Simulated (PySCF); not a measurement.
# C₅H₉N₂+: a tour of settings

Which settings matter for C₅H₉N₂+ (`Cc1c[nH+]c(C)[nH]1`), and how do bad ones show?

Computed with PySCF 2.14.0, with density-fitted response routines of our own, on a single molecule, in the gas phase or a continuum. Atoms count from 0, in the outputs and in this text.

**1. The molecule as given**

16 atoms, charge 1, multiplicity 1; geometry from: GFN2-xTB.

Bonds of the start (Å): C0–C1 1.48, C1–C2 1.36, C2–N3 1.37, N3–C4 1.33, C4–C5 1.47, C4–N6 1.34, N6–C1 1.38, C0–H7 1.09, C0–H8 1.09, C0–H9 1.09, C2–H10 1.07, N3–H11 1.01, C5–H12 1.09, C5–H13 1.09, C5–H14 1.09, N6–H15 1.01.

**2. TDDFT and polarisability: KT2/def2-SVPD**

What the job is given:

```
{"job": {"kind": "uv", "xc": "KT2", "basis": "def2-SVPD", "nstates": 12, "ntriplets": 2, "tda": true}, "charge": 1, "multiplicity": 1}
C     -2.536638     0.238007    -0.096257
C     -1.119760    -0.177877    -0.089644
C     -0.536620    -1.408982    -0.112616
N      0.820401    -1.219128    -0.083655
C      1.090647     0.083723    -0.044185
C      2.423799     0.707905     0.005911
N     -0.082173     0.725500    -0.049204
H     -2.746944     0.878313    -0.951639
H     -3.181447    -0.633282    -0.146460
H     -2.776996     0.795777     0.807896
H     -0.979932    -2.382166    -0.148320
H      1.507973    -1.959797    -0.094156
H      3.204384    -0.047227    -0.010655
H      2.533757     1.301935     0.913386
H      2.568501     1.376550    -0.842416
H     -0.196550     1.729693    -0.027901
```

Level: TDA KT2/def2-SVPD, vertical, gas phase, core orbitals frozen in the response.

On the command line:

```bash
$ OMP_NUM_THREADS=1 python probes_run.py task.json out
```

This one command runs all jobs of the session in turn.

The log of the run:

```text
coarse grid: 13136 points
cycle   1  E = -310.2358002345  dE =  1.250e+00  |g| = 4.369e-01  |ddm| = 8.571e+00
cycle   2  E = -310.1669368410  dE =  6.886e-02  |g| = 6.656e-01  |ddm| = 2.124e+00
cycle   3  E = -310.2793095422  dE = -1.124e-01  |g| = 1.806e-01  |ddm| = 1.282e+00
cycle   4  E = -310.2880334970  dE = -8.724e-03  |g| = 3.194e-02  |ddm| = 3.627e-01
cycle   5  E = -310.2882611825  dE = -2.277e-04  |g| = 1.261e-02  |ddm| = 7.694e-02
cycle   6  E = -310.2882906027  dE = -2.942e-05  |g| = 4.802e-03  |ddm| = 3.400e-02
cycle   7  E = -310.2882958692  dE = -5.266e-06  |g| = 1.439e-03  |ddm| = 9.747e-03
final grid: 126376 points
cycle   8  E = -310.2609585157  dE = -1.517e-04  |g| = 1.412e-02  |ddm| = 4.128e-01
cycle   9  E = -310.2609001276  dE =  5.839e-05  |g| = 2.033e-02  |ddm| = 6.584e-02
cycle  10  E = -310.2610035610  dE = -1.034e-04  |g| = 5.521e-03  |ddm| = 4.806e-02
cycle  11  E = -310.2610114058  dE = -7.845e-06  |g| = 7.654e-04  |ddm| = 9.121e-03
cycle  12  E = -310.2610115367  dE = -1.309e-07  |g| = 2.378e-04  |ddm| = 3.106e-03
cycle  13  E = -310.2610115490  dE = -1.237e-08  |g| = 5.062e-05  |ddm| = 3.786e-04
cycle  14  E = -310.2610115494  dE = -3.981e-10  |g| = 2.979e-05  |ddm| = 1.467e-04
converged SCF energy = -310.2610115494

Static polarisability (au): isotropic 69.410, principal 46.231 70.408 91.592

Singlet excitations
state   eV       nm        f      main configurations
  1   5.8509    211.9   0.26859   H->L 0.91
  2   6.2317    199.0   0.00044   H->L+2 1.00
  3   7.1127    174.3   0.00005   H->L+3 1.00
  4   7.2465    171.1   0.11518   H->L+1 0.73, H-1->L 0.20
  5   7.4277    166.9   0.00259   H->L+4 0.99
  6   7.5688    163.8   0.00244   H->L+5 1.00
  7   7.9722    155.5   0.00098   H-2->L 1.00
  8   8.2565    150.2   0.00055   H->L+6 0.99
  9   8.3173    149.1   0.18245   H-1->L 0.41, H-3->L 0.40
 10   8.5819    144.5   0.00908   H->L+7 0.90, H-4->L 0.10
 11   8.6055    144.1   0.00681   H-4->L 0.87, H->L+7 0.10
 12   8.6307    143.7   0.00132   H-1->L+2 0.97

Triplet excitations (Tamm-Dancoff, eV): 4.1507 4.9201
```

Run time: 39 s. Hardware: 1 thread of Arm Neoverse V1, shared host; peak memory 0.73 GiB.

Frontier orbitals and where they lie:

| orbital | eV | atoms |
| --- | --- | --- |
| HOMO−3 | -14.35 | C0 24 %, N3 14 %, C5 14 % |
| HOMO−2 | -13.93 | C0 42 %, H8 22 %, H7 8 % |
| HOMO−1 | -13.04 | N6 40 %, N3 27 %, C4 7 % |
| HOMO | -10.68 | C2 27 %, C1 24 %, C4 14 % |
| LUMO | -5.98 | C4 33 %, N3 20 %, N6 19 % |
| LUMO+1 | -4.84 | C2 32 %, C1 30 %, N3 10 % |
| LUMO+2 | -4.45 | H15 16 %, H11 15 %, C4 12 % |

With each of the 12 states as a Gaussian band of 0.4 eV half-width at 1/e, the curve within the window shown has maxima at 212 nm (ε 11,000), 171 nm (ε 4,800), 149 nm (ε 7,900) L/(mol cm). Beyond the last state computed it falls off for lack of states. The curve at chosen wavelengths:

(nm, ε (L/mol/cm)): (139, 1050), (143, 3912), (147, 7314), (151, 7325), (155, 4362), (158, 2568), (162, 2288), (166, 3646), (170, 4753), (174, 4395), (178, 2959), (182, 1534), (186, 763), (189, 714), (193, 1426), (197, 3134), (201, 5693), (205, 8439), (209, 10392), (213, 10838), (217, 9743), (220, 8238), (224, 5927), (228, 3825), (232, 2240), (236, 1203)

Further results of this job:

| property | computed |
| --- | --- |
| polarisability (Å³) | 10.29 |
| HOMO–LUMO gap (eV) | 4.71 |
| −ε(HOMO) (eV) | 10.68 |

**3. NMR shieldings: WP04/aug-cc-pVDZ**

The job, as its differences from that of step 2:

```diff
@@ -1,2 +1,2 @@
-{"job": {"kind": "uv", "xc": "KT2", "basis": "def2-SVPD", "nstates": 12, "ntriplets": 2, "tda": true}, "charge": 1, "multiplicity": 1}
+{"job": {"kind": "nmr", "xc": "WP04", "basis": "aug-cc-pVDZ", "pop": true, "scf": {"aux": "cc-pvdz-ri", "max_cycle": 95}}, "charge": 1, "multiplicity": 3}
 C     -2.536638     0.238007    -0.096257
```

Level: WP04/aug-cc-pVDZ.

The log of the run:

```text
NotImplementedError: this response code serves closed shells only; the SCF ended at -312.48136586 Eh with <S^2> = 2.0063
```

Run time: 57 s. Hardware: 1 thread of Arm Neoverse V1, shared host; peak memory 0.85 GiB.

**What went wrong.** The input makes an open shell, and this response code serves closed shells alone. The remedy is to restore the closed-shell charge and spin, or use an unrestricted response code.

**4. Indirect couplings: B3LYP/6-31G in chloroform**

The job, as its differences from that of step 3:

```diff
@@ -1,2 +1,2 @@
-{"job": {"kind": "nmr", "xc": "WP04", "basis": "aug-cc-pVDZ", "pop": true, "scf": {"aux": "cc-pvdz-ri", "max_cycle": 95}}, "charge": 1, "multiplicity": 3}
+{"job": {"kind": "j", "xc": "B3LYP", "basis": "6-31G", "solvent": "chloroform"}, "charge": 1, "multiplicity": 1}
 C     -2.536638     0.238007    -0.096257
```

Method: B3LYP/6-31G indirect spin-spin coupling, non-relativistic, IEF-PCM chloroform.

The log of the run:

```text
coarse grid: 13136 points
cycle   1  E = -305.2591534065  dE =  1.495e+00  |g| = 3.683e-01  |ddm| = 3.878e+00
cycle   2  E = -305.2467980378  dE =  1.236e-02  |g| = 4.309e-01  |ddm| = 9.558e-01
cycle   3  E = -305.2952896510  dE = -4.849e-02  |g| = 6.107e-02  |ddm| = 4.879e-01
cycle   4  E = -305.2961332866  dE = -8.436e-04  |g| = 2.598e-02  |ddm| = 9.277e-02
cycle   5  E = -305.2963103450  dE = -1.771e-04  |g| = 4.301e-03  |ddm| = 2.871e-02
cycle   6  E = -305.2963138519  dE = -3.507e-06  |g| = 1.512e-03  |ddm| = 4.240e-03
final grid: 126376 points
cycle   7  E = -305.2379735357  dE = -1.569e-05  |g| = 5.515e-03  |ddm| = 2.286e-02
cycle   8  E = -305.2379738194  dE = -2.837e-07  |g| = 5.511e-03  |ddm| = 1.098e-02
cycle   9  E = -305.2379817283  dE = -7.909e-06  |g| = 7.026e-04  |ddm| = 5.456e-03
cycle  10  E = -305.2379818466  dE = -1.182e-07  |g| = 1.358e-04  |ddm| = 7.576e-04
cycle  11  E = -305.2379818504  dE = -3.817e-09  |g| = 5.873e-05  |ddm| = 1.770e-04
cycle  12  E = -305.2379818512  dE = -8.372e-10  |g| = 8.623e-06  |ddm| = 5.917e-05
converged SCF energy = -305.2379818512

Indirect spin-spin couplings (Hz)
  i      j    bonds     total        FC       PSO       DSO        SD
  0 C    1 C    1     60.140    60.873    -0.987     0.253         -
  0 C    2 C    2      2.207     2.434    -0.197    -0.030         -
  0 C    3 N    3     -1.111    -1.175     0.035     0.035    -0.006
  0 C    4 C    3      1.822     1.953    -0.044    -0.087         -
  0 C    6 N    2     -0.710    -0.871     0.167     0.001    -0.007
  0 C    7 H    1    152.504   150.683     1.078     0.743         -
  0 C    8 H    1    153.514   151.729     1.052     0.733         -
  0 C    9 H    1    152.405   150.583     1.079     0.743         -
  0 C   10 H    3      1.455     1.550     0.035    -0.130         -
  0 C   13 H    5     -0.338    -0.226     0.077    -0.189         -
  0 C   14 H    5     -0.329    -0.217     0.078    -0.190         -
  0 C   15 H    3      1.156     1.194    -0.006    -0.031         -
  1 C    2 C    1     89.094    95.835    -7.049     0.308         -
  1 C    3 N    2     -1.229    -1.312     0.090    -0.010     0.004
  1 C    4 C    2      1.370     1.638    -0.283     0.015         -
  1 C    5 C    3      1.330     1.481    -0.063    -0.089         -
  1 C    6 N    1    -16.142   -18.626     2.780    -0.136    -0.161
  1 C    7 H    2     -9.794    -9.797     0.007    -0.005         -
  1 C    8 H    2     -4.032    -3.929    -0.103    -0.001         -
  1 C    9 H    2     -9.868    -9.879     0.013    -0.002         -
  1 C   10 H    2      3.902     5.189    -0.921    -0.366         -
  1 C   11 H    3      4.946     5.568     0.087    -0.710         -
  1 C   12 H    4      0.374     0.684     0.049    -0.359         -
  1 C   15 H    2      1.289     2.544    -0.760    -0.495         -
  2 C    3 N    1    -17.140   -19.531     2.608    -0.121    -0.095
  2 C    4 C    2      0.726     1.003    -0.278     0.000         -
  2 C    5 C    3      1.411     1.581    -0.071    -0.099         -
  2 C    6 N    2     -1.819    -1.916     0.061    -0.008     0.044
  2 C    7 H    3      6.918     7.128     0.107    -0.317         -
  2 C    8 H    3      4.277     4.401    -0.224     0.099         -
  2 C    9 H    3      6.837     7.043     0.101    -0.307         -
  2 C   10 H    1    199.615   198.298     0.246     1.071         -
  2 C   11 H    2      1.228     2.477    -0.649    -0.600         -
  2 C   12 H    4     -0.425    -0.148     0.044    -0.321         -
  2 C   13 H    4      0.470     0.737     0.079    -0.346         -
  2 C   14 H    4      0.461     0.731     0.080    -0.350         -
  2 C   15 H    3      4.611     5.238     0.125    -0.753         -
  3 N    4 C    1    -23.250   -26.512     4.069    -0.138    -0.670
  3 N    5 C    2     -0.624    -0.823     0.207     0.010    -0.018
  3 N    6 N    2      1.907     1.838    -0.132     0.003     0.198
  3 N    7 H    4      0.365     0.250    -0.024     0.129     0.010
  3 N    8 H    4      0.170     0.090    -0.024     0.114    -0.010
  3 N    9 H    4      0.400     0.287    -0.024     0.128     0.009
  3 N   10 H    2     -2.438    -2.900     0.341     0.127    -0.006
  3 N   11 H    1    -98.419   -96.480    -1.360    -0.474    -0.104
  3 N   12 H    3     -2.236    -2.358     0.136    -0.049     0.035
  3 N   13 H    3     -2.564    -2.673    -0.024     0.129     0.004
  3 N   14 H    3     -2.667    -2.780    -0.026     0.133     0.006
  3 N   15 H    3     -3.260    -3.550    -0.045     0.311     0.024
  4 C    5 C    1     62.710    63.690    -1.250     0.270         -
  4 C    6 N    1    -22.707   -25.915     3.902    -0.141    -0.553
  4 C    7 H    4      0.209     0.416     0.064    -0.272         -
  4 C    8 H    4      0.191     0.489     0.058    -0.356         -
  4 C    9 H    4      0.230     0.437     0.063    -0.270         -
  4 C   10 H    3      4.715     5.218     0.100    -0.602         -
  4 C   11 H    2      5.318     7.015    -1.136    -0.561         -
  4 C   12 H    2     -5.775    -5.643    -0.147     0.015         -
  4 C   13 H    2     -8.300    -8.343     0.009     0.034         -
  4 C   14 H    2     -8.182    -8.218     0.006     0.030         -
  4 C   15 H    2      5.784     7.423    -1.113    -0.526         -
  5 C    6 N    2     -0.616    -0.825     0.218     0.007    -0.017
  5 C    7 H    5     -0.312    -0.201     0.078    -0.190         -
  5 C    9 H    5     -0.327    -0.215     0.078    -0.190         -
  5 C   11 H    3      1.066     1.190    -0.028    -0.096         -
  5 C   12 H    1    155.077   153.301     1.033     0.743         -
  5 C   13 H    1    154.304   152.528     1.036     0.741         -
  5 C   14 H    1    154.310   152.535     1.035     0.740         -
  5 C   15 H    3      0.967     1.058    -0.023    -0.068         -
  6 N    7 H    3     -1.298    -1.336     0.054    -0.013    -0.003
  6 N    8 H    3     -5.439    -5.545    -0.045     0.172    -0.021
  6 N    9 H    3     -1.220    -1.257     0.050    -0.009    -0.004
  6 N   10 H    3     -3.194    -3.411    -0.035     0.240     0.013
  6 N   11 H    3     -2.865    -3.164    -0.034     0.311     0.022
  6 N   12 H    3     -3.951    -4.091    -0.038     0.182    -0.004
  6 N   13 H    3     -1.603    -1.683     0.070     0.006     0.005
  6 N   14 H    3     -1.582    -1.666     0.073     0.004     0.007
  6 N   15 H    1    -97.151   -95.164    -1.395    -0.501    -0.091
  7 H    8 H    2    -20.388   -18.927     1.063    -2.523         -
  7 H    9 H    2    -23.052   -21.839     1.208    -2.421         -
  7 H   10 H    4     -2.982    -2.199     0.463    -1.246         -
  7 H   11 H    5     -0.764     0.263     0.534    -1.562         -
  7 H   12 H    6     -0.551     0.010     0.352    -0.913         -
  7 H   14 H    6      0.340     0.584     0.114    -0.358         -
  7 H   15 H    4     -0.192    -0.450    -0.273     0.530         -
  8 H    9 H    2    -20.546   -19.101     1.064    -2.509         -
  8 H   10 H    4      0.227    -0.221    -0.369     0.817         -
  8 H   11 H    5     -0.680     0.163     0.466    -1.309         -
  8 H   12 H    6     -0.423     0.154     0.377    -0.954         -
  8 H   13 H    6     -0.566    -0.011     0.353    -0.908         -
  8 H   14 H    6     -0.570    -0.016     0.353    -0.908         -
  8 H   15 H    4     -1.506    -0.373     0.683    -1.815         -
  9 H   10 H    4     -3.057    -2.294     0.449    -1.212         -
  9 H   11 H    5     -0.786     0.236     0.531    -1.553         -
  9 H   12 H    6     -0.548     0.013     0.351    -0.911         -
  9 H   13 H    6      0.372     0.614     0.110    -0.352         -
  9 H   15 H    4     -0.257    -0.466    -0.242     0.451         -
 10 H   11 H    3      2.803     3.521     0.187    -0.905         -
 10 H   12 H    5     -0.489     0.233     0.403    -1.125         -
 10 H   13 H    5     -1.238    -0.340     0.495    -1.393         -
 10 H   14 H    5     -1.200    -0.297     0.499    -1.401         -
 11 H   12 H    4      0.508    -0.256    -0.610     1.374         -
 11 H   13 H    4     -2.154    -1.302     0.451    -1.304         -
 11 H   14 H    4     -2.143    -1.275     0.463    -1.331         -
 11 H   15 H    4      0.354     2.465     0.925    -3.037         -
 12 H   13 H    2    -20.894   -19.466     1.060    -2.488         -
 12 H   14 H    2    -20.843   -19.407     1.057    -2.492         -
 12 H   15 H    4     -1.410    -0.226     0.681    -1.866         -
 13 H   14 H    2    -25.338   -24.170     1.215    -2.383         -
 13 H   15 H    4     -0.974    -1.086    -0.214     0.327         -
 14 H   15 H    4     -0.906    -1.049    -0.234     0.378         -
```

Wall time 13 s (1 thread of Arm Neoverse V1, shared host).

This basis has no tight s functions, so the Fermi-contact terms are rough.

A choice of the couplings up to four bonds, sorted by the number of bonds, with means over like pairs; isotopes 13C, 1H, 15N:

| pair | bonds | J (Hz) | Fermi contact (Hz) | dihedral (°) |
| --- | --- | --- | --- | --- |
| C2–H10 | 1 | 199.6 | 198.3 | – |
| C5–H12 | 1 | 154.6 | 152.8 | – |
| C0–H7 | 1 | 152.8 | 151.0 | – |
| N3–H11 | 1 | -98.4 | -96.5 | – |
| N6–H15 | 1 | -97.2 | -95.2 | – |
| C1–C2 | 1 | 89.1 | 95.8 | – |
| C4–C5 | 1 | 62.7 | 63.7 | – |
| C0–C1 | 1 | 60.1 | 60.9 | – |
| N3–C4 | 1 | -23.2 | -26.5 | – |
| H12–H13 | 2 | -22.4 | -21.0 | – |
| H7–H8 | 2 | -21.3 | -20.0 | – |
| C1–H7 | 2 | -7.9 | -7.9 | – |
| C4–H12 | 2 | -7.4 | -7.4 | – |
| C4–H15 | 2 | 5.8 | 7.4 | – |
| C4–H11 | 2 | 5.3 | 7.0 | – |
| C1–H10 | 2 | 3.9 | 5.2 | – |
| N3–H10 | 2 | -2.4 | -2.9 | – |
| C0–C2 | 2 | 2.2 | 2.4 | – |
| C2–H7 | 3 | 6.0 | 6.2 | – |
| C1–H11 | 3 | 4.9 | 5.6 | -180 |
| C4–H10 | 3 | 4.7 | 5.2 | 180 |
| C2–H15 | 3 | 4.6 | 5.2 | 180 |
| N3–H15 | 3 | -3.3 | -3.5 | -180 |
| N6–H10 | 3 | -3.2 | -3.4 | -180 |
| N6–H11 | 3 | -2.9 | -3.2 | 180 |
| H10–H11 | 3 | 2.8 | 3.5 | 0 |
| N6–H7 | 3 | -2.7 | -2.7 | – |
| H7–H10 | 4 | -1.9 | -1.6 | – |
| H11–H12 | 4 | -1.3 | -0.9 | – |
| H12–H15 | 4 | -1.1 | -0.8 | – |

The spin-dipole term was solved for some atoms only; pairs without it lack that part.

Quadrupole couplings from the field gradients of the same density:

| atom | isotope | eQq/h (MHz) | η |
| --- | --- | --- | --- |
| N6 | 14N | -2.579 | 0.21 |
| N3 | 14N | -2.368 | 0.26 |

(Continued in part 2 of 2.)
